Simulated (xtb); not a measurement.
**CH8GeOSSi (SMILES C[S][GeH2][O][SiH3]): GFN2-xTB**

Aim: a geometry optimisation of CH8GeOSSi. 

The results are computed with xtb 6.7.1.

7 further runs of the same task are left out: 7 set aside as unsound or not needed.

### 1 The structure to begin with

The species is CH8GeOSSi (13 atoms), meant as a singlet with charge 0. As SMILES, `C[S][GeH2][O][SiH3]`. Geometry: a GFN2-xTB relaxation, a rough one for these elements and not checked as a minimum. This is one conformer, not always the lowest. The run starts from this shape.

Bond lengths: C1–S2 1.829 Å, S2–Ge3 2.200 Å, Ge3–O4 1.744 Å, O4–Si5 1.628 Å, C1–H6 1.086 Å, C1–H7 1.086 Å, C1–H8 1.085 Å, Ge3–H9 1.509 Å, Ge3–H10 1.513 Å, Si5–H11 1.460 Å, Si5–H12 1.461 Å, Si5–H13 1.466 Å. Some angles: C1–S2–Ge3 98.5°, S2–Ge3–O4 108.8°, Ge3–O4–Si5 145.8°, S2–C1–H6 109.8°, S2–C1–H7 109.8°, S2–C1–H8 106.3°, S2–Ge3–H9 111.1°, S2–Ge3–H10 114.2°, O4–Ge3–H9 108.3°, O4–Ge3–H10 100.6°.

### 2 A geometry optimisation at GFN2-xTB

xcontrol reads:

```
$chrg 0
$spin 0
$end
```

mol.xyz reads:

```xyz
13

C     -1.24800000     0.94961000     1.54863000
S     -0.22266000     2.04250000     0.50009000
Ge    -0.26551000     0.85283000    -1.34968000
O      0.29804000    -0.75849000    -0.99359000
Si     1.47710000    -1.65385000    -0.31604000
H     -2.25551000     0.89233000     1.14648000
H     -0.79945000    -0.03833000     1.59918000
H     -1.26701000     1.40362000     2.53336000
H      0.63843000     1.45039000    -2.40043000
H     -1.65690000     0.55281000    -1.86147000
H      0.80206000    -2.92966000    -0.09651000
H      2.59345000    -1.72204000    -1.25546000
H      1.90597000    -1.04172000     0.94545000
```

The run is started by

```
xtb mol.xyz -I xcontrol -o vtight -P 1 > run.log
```

What it wrote:

```text
* xtb version 6.7.1
[...]
          :  # basis functions                  46          :
[...]
          :  # electrons                        32          :
[...]
          :  Hamiltonian                  GFN2-xTB          :
[...]
          :  net charge                          0          :
          :  unpaired electrons                  0          :
[...]
   *** convergence criteria satisfied after 14 iterations ***
[...]
   *** GEOMETRY OPTIMIZATION CONVERGED AFTER 22 ITERATIONS ***
[...]
   *** convergence criteria satisfied after 3 iterations ***
[...]
         ::                     SUMMARY                     ::
         :::::::::::::::::::::::::::::::::::::::::::::::::::::
         :: total energy             -17.288141447403 Eh    ::
         :: gradient norm              0.000029501368 Eh/a0 ::
         :: HOMO-LUMO gap              4.486349752098 eV    ::
         ::.................................................::
         :: SCC energy               -17.409255338550 Eh    ::
         :: -> isotropic ES            0.035927452053 Eh    ::
         :: -> anisotropic ES         -0.001192307751 Eh    ::
         :: -> anisotropic XC          0.005072798165 Eh    ::
         :: -> dispersion             -0.009897798346 Eh    ::
         :: repulsion energy           0.121113891147 Eh    ::
         :: add. restraining           0.000000000000 Eh    ::
         :: total charge               0.000000000000 e     ::
         :::::::::::::::::::::::::::::::::::::::::::::::::::::
[...]
        16        2.0000           -0.3773131             -10.2672 (HOMO)
        17                         -0.2124427              -5.7809 (LUMO)
[...]
     #   Z          covCN         q      C6AA      α(0)
     1   6 C        3.747    -0.050    21.534     6.619
     2  16 S        1.859    -0.211   150.058    20.618
     3  32 Ge       3.619     0.278   166.523    23.192
     4   8 O        1.551    -0.450    21.910     6.315
     5  14 Si       3.599     0.523    97.548    18.971
     6   1 H        0.925     0.058     2.224     2.332
     7   1 H        0.925     0.061     2.182     2.310
     8   1 H        0.925     0.068     2.104     2.269
     9   1 H        0.936    -0.005     3.140     2.771
    10   1 H        0.935    -0.002     3.087     2.747
    11   1 H        0.919    -0.087     5.131     3.543
    12   1 H        0.919    -0.091     5.243     3.581
    13   1 H        0.917    -0.093     5.337     3.613
[...]
     #   Z sym  total        # sym  WBO       # sym  WBO       # sym  WBO
 ---------------------------------------------------------------------------
     1   6 C    3.976 --     2 S    0.988     8 H    0.982     6 H    0.982
                             7 H    0.980
     2  16 S    2.226 --     3 Ge   0.989     1 C    0.988
     3  32 Ge   3.725 --     4 O    1.061     2 S    0.989     9 H    0.794
                            10 H    0.790
     4   8 O    2.332 --     3 Ge   1.061     5 Si   1.055
     5  14 Si   3.795 --     4 O    1.055    12 H    0.895    13 H    0.894
                            11 H    0.892
     6   1 H    0.997 --     1 C    0.982
     7   1 H    0.996 --     1 C    0.980
     8   1 H    0.995 --     1 C    0.982
     9   1 H    1.000 --     3 Ge   0.794
    10   1 H    1.000 --     3 Ge   0.790
[...]
molecular dipole:
                 x           y           z       tot (Debye)
 q only:       -0.117      -0.234       0.202
   full:       -0.293      -0.411       0.030       1.284
molecular quadrupole (traceless):
[...]
          | TOTAL ENERGY              -17.288141447403 Eh   |
          | GRADIENT NORM               0.000029501368 Eh/α |
          | HOMO-LUMO GAP               4.486349752098 eV   |
           -------------------------------------------------
[...]
```

Standard error:

```text
normal termination of xtb
```

It also wrote xtbopt.xyz:

```text
13
 energy: -17.288141447403 gnorm: 0.000029501368 xtb: 6.7.1
C           -1.22473081654574        0.94575664569476        1.56301411922827
S           -0.24809447783973        2.05633839201996        0.48642611640412
Ge          -0.28207917066769        0.85393447131077       -1.35564251055874
O            0.27139314927500       -0.75599833397807       -0.97770774733177
Si           1.46485963263489       -1.64968218589606       -0.32369452772401
H           -2.23888851425848        0.85952501482716        1.18286352160874
H           -0.74967161474246       -0.03016035681866        1.61081844882175
H           -1.23430642895361        1.40623022702738        2.54491381388214
H            0.63505370361501        1.43927145924872       -2.40232865074621
H           -1.66870473458698        0.55323880159259       -1.88036698220699
H            0.78270360921164       -2.91184351037967       -0.05328387853183
H            2.54463921566978       -1.74946209036304       -1.30311035825704
H            1.94783644718839       -1.01714853428574        0.90810863541122
```

Wall time 0.48 s (1 thread of Intel Xeon at 2.50GHz (Skylake/Cascade Lake), shared host).

Steps, from the record of the run:

```csv
step,energy from the first frame kept (eV)
0,0.0000
1,0.0000
2,-0.0001
3,-0.0002
4,-0.0002
5,-0.0003
6,-0.0003
7,-0.0003
8,-0.0004
9,-0.0004
10,-0.0004
11,-0.0004
12,-0.0004
13,-0.0004
14,-0.0004
15,-0.0004
16,-0.0004
17,-0.0004
18,-0.0004
19,-0.0004
20,-0.0004
21,-0.0004
```

After the run. Bond lengths: C1–S2 1.829 Å, S2–Ge3 2.200 Å, Ge3–O4 1.744 Å, O4–Si5 1.628 Å, C1–H6 1.086 Å, C1–H7 1.086 Å, C1–H8 1.085 Å, Ge3–H9 1.510 Å, Ge3–H10 1.513 Å, Si5–H11 1.460 Å, Si5–H12 1.461 Å, Si5–H13 1.467 Å. Some angles: C1–S2–Ge3 98.8°, S2–Ge3–O4 108.6°, Ge3–O4–Si5 145.7°, S2–C1–H6 109.9°, S2–C1–H7 109.7°, S2–C1–H8 106.2°, S2–Ge3–H9 111.1°, S2–Ge3–H10 114.4°, O4–Ge3–H9 108.4°, O4–Ge3–H10 100.5°.

### 3 Summary of results

At GFN2-xTB:

| quantity | value |
| --- | --- |
| total energy at the end | -17.28814 Eh |
| dipole moment | 1.28 D |
| HOMO energy | -10.27 eV |
| LUMO energy | -5.78 eV |
| HOMO–LUMO gap | 4.49 eV |
| dispersion energy | -25.99 kJ/mol |
| mean polarisability (D4 model) | 98.9 bohr³ |

At the final geometry: Bond lengths: C1–S2 1.829 Å, S2–Ge3 2.200 Å, Ge3–O4 1.744 Å, O4–Si5 1.628 Å, C1–H6 1.086 Å, C1–H7 1.086 Å, C1–H8 1.085 Å, Ge3–H9 1.510 Å, Ge3–H10 1.513 Å, Si5–H11 1.460 Å, Si5–H12 1.461 Å, Si5–H13 1.467 Å. Some angles: C1–S2–Ge3 98.8°, S2–Ge3–O4 108.6°, Ge3–O4–Si5 145.7°, S2–C1–H6 109.9°, S2–C1–H7 109.7°, S2–C1–H8 106.2°, S2–Ge3–H9 111.1°, S2–Ge3–H10 114.4°, O4–Ge3–H9 108.4°, O4–Ge3–H10 100.5°. The optimisation took 22 steps and changed the energy by -0.000 eV. Mulliken charges run from -0.45 on O4 to +0.52 on Si5.
